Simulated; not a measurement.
**CaI2 (P-3m1): how far a G0W0 gap depends on its settings**

Aim: test how the G0W0 gap of CaI2 (CdI2 type) moves with the number of bands, the screening cutoff and the other choices.

Program: an electronic-structure code. G0W0, plane waves. No spin polarisation and no zero-point or thermal motion.

## (1) The structure to begin with

The cell was relaxed beforehand with r2SCAN+rVV10.

The symmetry is P-3m1 (No. 164, trigonal); a = 4.468 Å, c = 6.973 Å in the conventional setting, 40.19 Å³ an atom. Around Ca lie 6 I at 3.13 Å; around I lie 3 Ca at 3.13 Å.

As a file:

Space group P-3m1 (No. 164). a = 4.468 Å, b = 4.468 Å, c = 6.973 Å, α = 90.00°, β = 90.00°, γ = 120.00°
```csv
atom,site,symmetry,x,y,z
Ca,1a,-3m.,0.0000,0.0000,0.0000
I,2d,3m.,0.3333,0.6667,0.2541
```

## (2) 195 empty bands, 80 eV

The input, input.yaml:

```yaml
crystal:
  lattice:
    - [4.4679960503, 0.0, 0.0]
    - [-2.2339980252, 3.8693980836, 0.0]
    - [0.0, 0.0, 6.9731824926]
  atoms:
    - { symbol: Ca, position: [0.0, 0.0, 0.0] }
    - { symbol: I, position: [0.3333333333, 0.6666666667, 0.2540945235] }
    - { symbol: I, position: [0.6666666667, 0.3333333333, 0.7459054765] }
kpoints:
  mp_grid: { grid: [6, 6, 2] }
hamiltonian:
  xc: pbe
scf:
  occupations: { method: fixed }
gw:
  n_empty_bands: 195
  ecut_chi: 80
  qp_bands: [v2, c2]
  qp_kpoints: band_edges
  screening: { model: contour_deformation }
```

The run is started by

```
$ dft run input.yaml --threads 2 --pin off --max-ram 3686MiB --backend cpu --events-out ev --progress --plain --runs-dir out
```

The log of the run:

```text
Warning: RAYON_NUM_THREADS=2 ignored (pool sized by the plan → 2); use --threads N
Engine: dft, aarch64-unknown-linux-gnu
Pseudopotentials: kind: paw
Pseudopotential: Ca, paw, valence charge 10, recommended cutoff 420 eV (normal), Ca.paw
Pseudopotential: I, paw, valence charge 17, recommended cutoff 420 eV (normal), I.paw
Functional definition: PBE
  parameter kappa = 0.804
  parameter beta = 0.06672455060314922
  exchange = pbe_x(kappa = kappa, mu = beta*pi^2/3)
  correlation = pbe_c(beta = beta)
Crystal: 3 atoms, lattice volume = 120.556 Å³
Basis set: ecut = 420 eV, 2357 PW (Γ)
Bands: 27, of which v1, the nominal top of the filled ones, is band 22 counted from 1 (21 counted from 0)
Symmetry: 12 space group operations
Space group: P-3m1 (ITA 164), of the structure as read, at distance tolerance 4.9e-5 Å
k-points: 14 of 72
Non-local potential: Ca, projectors of the file, l = 0: 3, l = 1: 2, l = 2: 2
Non-local potential: I, projectors of the file, l = 0: 2, l = 1: 2, l = 2: 2, l = 3: 2
PAW form: soft (Blöchl's): semilocal exchange-correlation on the pseudo side does not see the compensation charge
PAW one-centre angular grid: Ca, 110 points (default); XC on 64 Gauss nodes
PAW one-centre angular grid: I, 590 points (default); XC on 64 Gauss nodes
Initial density: superposition of atomic densities (neutral atoms: chi_scale 0, normalization atom), corrected by the library's trained network
Initial wavefunctions: pseudopotential atomic-orbital guess
Functional: x = pbe(κ = 0.804, μ = 0.2195149727645171), c = pbe(β = 0.06672455060314922)
SCF iter   1: F=—  HF=-16847.582788 eV  |F-HF|=—  |Δ(HF+E_count)|=         —  Δρ=4.29e-4  dr2=1.73e-4  ethr=1.77e-3  ⟨swp⟩=7.1  Hψ=1789  notcnv=0  defer=34
preconditioner: auto → Resta (q_TF=auto, 2.306 Å⁻¹)  ε∞=3.3  [insulator: Δε(μ)=3.471 eV  Ē_g=8.852 eV  n_scr=22 (ndim 8)  ℏωp=13.5 eV  f_vac=0.110  ε∞_Penn≈3.3]
SCF iter   2: F=—  HF=-16847.582983 eV  |F-HF|=—  |Δ(HF+E_count)|=   1.95e-4  Δρ=2.63e-4  dr2=8.97e-5  ethr=3.94e-7  ⟨swp⟩=3.9  Hψ=958  notcnv=0  defer=42
SCF iter   3: F=—  HF=-16847.583076 eV  |F-HF|=—  |Δ(HF+E_count)|=   9.28e-5  Δρ=1.09e-4  dr2=1.29e-5  ethr=2.04e-7  ⟨swp⟩=2.0  Hψ=502  notcnv=0  defer=41
SCF iter   4: F=—  HF=-16847.583101 eV  |F-HF|=—  |Δ(HF+E_count)|=   2.55e-5  Δρ=4.24e-5  dr2=1.79e-6  ethr=2.92e-8  ⟨swp⟩=3.0  Hψ=673  notcnv=0  defer=42
SCF iter   5: F=—  HF=-16847.583104 eV  |F-HF|=—  |Δ(HF+E_count)|=   2.49e-6  Δρ=1.75e-5  dr2=8.24e-7  ethr=4.08e-9  ⟨swp⟩=3.1  Hψ=701  notcnv=0  defer=42
SCF iter   6: F=—  HF=-16847.583104 eV  |F-HF|=—  |Δ(HF+E_count)|=   2.07e-8  Δρ=5.93e-6  dr2=1.03e-7  ethr=1.87e-9  ⟨swp⟩=2.0  Hψ=444  notcnv=0  defer=42
SCF iter   7: F=-16847.583104 eV  HF=-16847.583104 eV  |F-HF|=3.10e-9  |Δ(HF+E_count)|=   1.54e-8  Δρ=1.40e-6  dr2=5.16e-9  ethr=2.27e-10  ⟨swp⟩=13.1  Hψ=1996  notcnv=0
SCF 1 converged in 7 iterations: F = -16847.583104 eV  dr2 = 5.16e-9
NSCF: frozen V_eff on 14 k-points
G₀W₀ screening: q 1/14
G₀W₀ screening: q 2/14 (q-point 11)
G₀W₀ screening: q 3/14 (q-point 12)
G₀W₀ screening: q 4/14 (q-point 3)
G₀W₀ screening: q 5/14 (q-point 4)
G₀W₀ screening: q 6/14 (q-point 5)
G₀W₀ screening: q 7/14 (q-point 6)
G₀W₀ screening: q 8/14 (q-point 9)
G₀W₀ screening: q 9/14 (q-point 10)
G₀W₀ screening: q 10/14 (q-point 7)
G₀W₀ screening: q 11/14 (q-point 8)
G₀W₀ screening: q 12/14 (q-point 13)
G₀W₀ screening: q 13/14 (q-point 14)
G₀W₀ screening: q 14/14 (q-point 2)
G₀W₀ self-energy: k 1/13
G₀W₀ self-energy: k 2/13
G₀W₀ self-energy: k 3/13
G₀W₀ self-energy: k 4/13
G₀W₀ self-energy: k 5/13
G₀W₀ self-energy: k 6/13
G₀W₀ self-energy: k 7/13
G₀W₀ self-energy: k 8/13
G₀W₀ self-energy: k 9/13
G₀W₀ self-energy: k 10/13
G₀W₀ self-energy: k 11/13
G₀W₀ self-energy: k 12/13
G₀W₀ self-energy: k 13/13
G₀W₀ screening: q 1/14
G₀W₀ screening: q 2/14 (q-point 11)
G₀W₀ screening: q 3/14 (q-point 12)
G₀W₀ screening: q 4/14 (q-point 3)
G₀W₀ screening: q 5/14 (q-point 4)
G₀W₀ screening: q 6/14 (q-point 5)
G₀W₀ screening: q 7/14 (q-point 6)
G₀W₀ screening: q 8/14 (q-point 9)
G₀W₀ screening: q 9/14 (q-point 10)
G₀W₀ screening: q 10/14 (q-point 7)
G₀W₀ screening: q 11/14 (q-point 8)
G₀W₀ screening: q 12/14 (q-point 13)
G₀W₀ screening: q 13/14 (q-point 14)
G₀W₀ screening: q 14/14 (q-point 2)
G₀W₀ self-energy: k 14/14
SCF converged after 7 iterations
Free energy (F): -16847.583104 eV
Harris-Foulkes:  -16847.583104 eV  (|F-HF|=3.10e-9)
Internal energy: -16847.583104 eV  (E = F + TS)
E sigma→0 (E₀):  -16847.583104 eV
Fermi energy:    4.261409 eV
--- Per-component energies (eV) ---
  E_band       = -947.639312
  E_kinetic    = 655.511925
  E_local      = -5066.604578  (includes V_loc(G=0)·N_el)
  E_nonlocal   = -117.154059
  E_hartree    = 2454.572024
  E_xc         = -393.739956
  E_vxc        = -428.851780  (∫ρ·V_xc dr)
  E_paw        = -10492.003488  (= ΣΔE_a)
  E_vpaw       = -899.684438  (= ΣTr[D̂ρ^β])
  E_aug_tail   = -0.000031  (compensation charges beyond the density's cutoff)
  E_ewald      = -3888.164940
  E_smearing   = -0.000000  (= −TS)
  E_closure    = 0.000000  (closes the sum)
  Σ components = -16847.583104   (vs F -16847.583104, Δ=0.00e0)
--- Band table (eV; the first three rows and the last of 14) ---
  k-point 0: bands = ["-39.2053", "-39.2053", "-39.2052", "-39.2052", "-39.2001", "-39.2001", "-39.1998", "-39.1998", "-39.1969", "-39.1968", "-35.6269", "-16.6532", "-16.6225", "-16.6225", "-7.2735", "-6.7667", "1.5714", "3.2710", "3.2710", "4.0360", "4.0360", "4.2614", "8.4566", "8.6541", "8.6541", "8.8417", "9.4462"]
  k-point 1: bands = ["-39.2053", "-39.2053", "-39.2052", "-39.2052", "-39.2000", "-39.2000", "-39.1999", "-39.1999", "-39.1969", "-39.1969", "-35.6269", "-16.6533", "-16.6225", "-16.6225", "-7.1022", "-6.9641", "2.3919", "2.9805", "3.3732", "3.3732", "3.8943", "3.8943", "8.5372", "8.6049", "8.6049", "9.6428", "9.8928"]
  k-point 2: bands = ["-39.2053", "-39.2052", "-39.2052", "-39.2052", "-39.2001", "-39.2001", "-39.1998", "-39.1998", "-39.1969", "-39.1968", "-35.6264", "-16.6501", "-16.6330", "-16.6246", "-7.1825", "-6.7579", "1.7623", "2.9436", "3.2388", "3.3417", "3.8655", "4.1034", "8.3518", "8.8925", "8.9085", "9.3243", "9.7018"]
  k-point 13: bands = ["-39.2053", "-39.2052", "-39.2051", "-39.2051", "-39.2000", "-39.2000", "-39.2000", "-39.1999", "-39.1967", "-39.1967", "-35.6245", "-16.6505", "-16.6505", "-16.6393", "-6.7807", "-6.7807", "2.1107", "2.1107", "2.3024", "2.6727", "3.5087", "3.5087", "9.0109", "9.0109", "9.0470", "10.2190", "10.2190"]
--- G₀W₀: contour deformation, 6 samples at zero and on the imaginary axis and 1 off it, 72 q-points, 195 empty bands' worth ---
  eigenvalues of the whole cell's RPA ε∞ on this k-mesh (on a slab, of 1 + 4πα/V) = 3.3144, 3.5851, 3.5851; static W/v taken at q = 0 is 0.291728
  bands read: the sum over 217 bands ends inside a degenerate multiplet in 3 slots, whose members it reads at an even weight; the widest, k=0: bands 217 to 218 (counted from 1) at 1/2 each
  gw.qp_kpoints: band_edges: 14 of 14 stored k-points solved, in 2 passes; an edge of the gap read off the rows below is read off those points alone
    ik  band        ε_KS         Σx   Σc(E_QP)       V_xc       Z   E_QP_lin       E_QP  E_QP is
     0    21      4.0360   -17.6610     1.7320   -14.8440  0.7950     2.9357     2.9511  root
     0    22      4.2614   -17.7946     1.7318   -14.9964  0.7944     3.1801     3.1950  root
     0    23      8.4566    -5.7851    -3.6758   -10.1630  0.8204     9.1645     9.1587  root
     0    24      8.6541    -6.9355    -4.8232   -13.4198  0.7811    10.3680    10.3151  root
     1    21      3.8943   -17.5553     1.7800   -14.6690  0.7934     2.7714     2.7880  root
     1    22      3.8943   -17.5553     1.7800   -14.6690  0.7934     2.7714     2.7880  root
     1    23      8.5372    -6.2944    -4.3434   -11.9334  0.7949     9.8602     9.8328  root
     1    24      8.6049    -6.8403    -4.7516   -13.2142  0.7830    10.2765    10.2272  root
     2    21      3.8655   -17.4553     1.7522   -14.6138  0.7931     2.7602     2.7762  root
     2    22      4.1034   -17.6343     1.7589   -14.7989  0.7929     3.0113     3.0270  root
     2    23      8.3518    -6.4555    -4.4009   -12.2498  0.7927     9.7773     9.7452  root
     2    24      8.8925    -6.8959    -4.6846   -13.1254  0.7829    10.4829    10.4374  root
     3    21      3.5591   -17.0964     1.8707   -14.0745  0.7894     2.3886     2.4080  root
     3    22      3.7429   -17.3723     1.8042   -14.4478  0.7920     2.6052     2.6227  root
     3    23      8.3524    -6.4247    -4.4479   -12.2921  0.7915     9.8057     9.7719  root
     3    24      8.8952    -7.1035    -4.9511   -13.7573  0.7764    10.6575    10.5980  root
     4    21      3.5556   -17.1928     1.8140   -14.2787  0.7892     2.4382     2.4555  root
     4    22      3.6388   -17.1353     1.8425   -14.1810  0.7883     2.5088     2.5270  root
     4    23      7.9260    -6.1040    -4.0857   -11.3946  0.8008     9.1519     9.1308  root
     4    24      9.2696    -7.0037    -4.8006   -13.3706  0.7787    10.8861    10.8359  root
     5    21      3.5053   -17.2319     1.8792   -14.1943  0.7896     2.3273     2.3469  root
     5    22      3.5387   -17.1729     1.9171   -14.0914  0.7881     2.3540     2.3743  root
     5    23      8.0006    -6.1302    -4.2139   -11.6208  0.7979     9.3021     9.2773  root
     5    24      9.2545    -7.0470    -4.7283   -13.3399  0.7805    10.8679    10.8191  root
     6    21      3.1961   -16.6652     1.9269   -13.5953  0.7835     2.0322     2.0532  root
     6    22      3.4013   -17.0995     1.8417   -14.1647  0.7868     2.2905     2.3082  root
     6    23      7.7346    -5.9912    -3.9474   -11.0626  0.8043     8.8759     8.8586  root
     6    24      9.4863    -7.0767    -5.0373   -13.7777  0.7734    11.2103    11.1500  root
     7    21      3.4195   -17.2485     1.9235   -14.1449  0.7887     2.2188     2.2395  root
     7    22      3.5563   -17.2703     1.9133   -14.1940  0.7882     2.3731     2.3933  root
     7    23      7.8757    -6.1555    -4.1653   -11.5808  0.7988     9.1592     9.1356  root
     7    24      9.4796    -6.6174    -4.7131   -12.7582  0.7836    10.9465    10.9073  root
     8    21      3.5329   -17.1166     1.8314   -14.1758  0.7888     2.4057     2.4235  root
     8    22      3.8271   -17.3568     1.8079   -14.4424  0.7907     2.7034     2.7206  root
     8    23      8.5554    -6.5386    -4.5585   -12.5681  0.7873    10.0649    10.0264  root
     8    24      8.5678    -6.9626    -4.4499   -12.8477  0.7882    10.0386    10.0030  root
     9    21      3.3567   -16.9619     1.9144   -13.8800  0.7876     2.1686     2.1893  root
     9    22      3.6100   -17.2058     1.8764   -14.1878  0.7891     2.4493     2.4685  root
     9    23      8.4577    -6.5699    -4.3777   -12.3203  0.7916     9.8617     9.8304  root
     9    24      8.6896    -6.8290    -4.7408   -13.1468  0.7820    10.3139    10.2665  root
    10    21      3.2374   -16.9197     1.9376   -13.8372  0.7845     2.0719     2.0925  root
    10    22      3.3750   -16.9748     1.9169   -13.8997  0.7865     2.1963     2.2169  root
    10    23      8.2733    -6.5600    -4.2476   -12.1157  0.7945     9.6086     9.5814  root
    10    24      9.1120    -7.1334    -4.8175   -13.5583  0.7785    10.7715    10.7194  root
    11    21      3.4453   -17.1263     1.8810   -14.1290  0.7862     2.3102     2.3290  root
    11    22      3.5458   -17.2405     1.8850   -14.2285  0.7874     2.3999     2.4189  root
    11    23      8.2964    -6.4739    -4.3663   -12.2090  0.7924     9.6960     9.6652  root
    11    24      9.1033    -6.9291    -4.8397   -13.3659  0.7781    10.7524    10.7004  root
    12    21      3.0276   -16.7441     2.0476   -13.4934  0.7815     1.8000     1.8245  root
    12    22      3.0784   -16.9363     2.0619   -13.6423  0.7841     1.8214     1.8463  root
    12    23      8.7808    -6.2140    -4.5138   -12.1186  0.7896    10.2057    10.1717  root
    12    24      9.1550    -7.4986    -4.8939   -14.0527  0.7749    10.8732    10.8153  root
    13    21      3.5087   -17.2223     1.8713   -14.2484  0.7864     2.3880     2.4062  root
    13    22      3.5087   -17.2223     1.8713   -14.2484  0.7864     2.3880     2.4062  root
    13    23      9.0109    -6.8778    -4.7549   -13.1784  0.7801    10.6038    10.5566  root
    13    24      9.0109    -6.8778    -4.7549   -13.1784  0.7801    10.6038    10.5566  root
```

Run time: 94 s. Hardware: 2 threads of Arm Neoverse V2, shared host; peak memory 0.58 GiB.

On its 6×6×2 mesh the gap goes from 3.47 eV (PBE) to 5.66 eV, a shift of +2.19 eV, with 195 empty bands and a screening cutoff of 80 eV. The renormalisation factors Z of the two edge bands lie between 0.78 and 0.82.

(Part 1 of 3 ends here.)
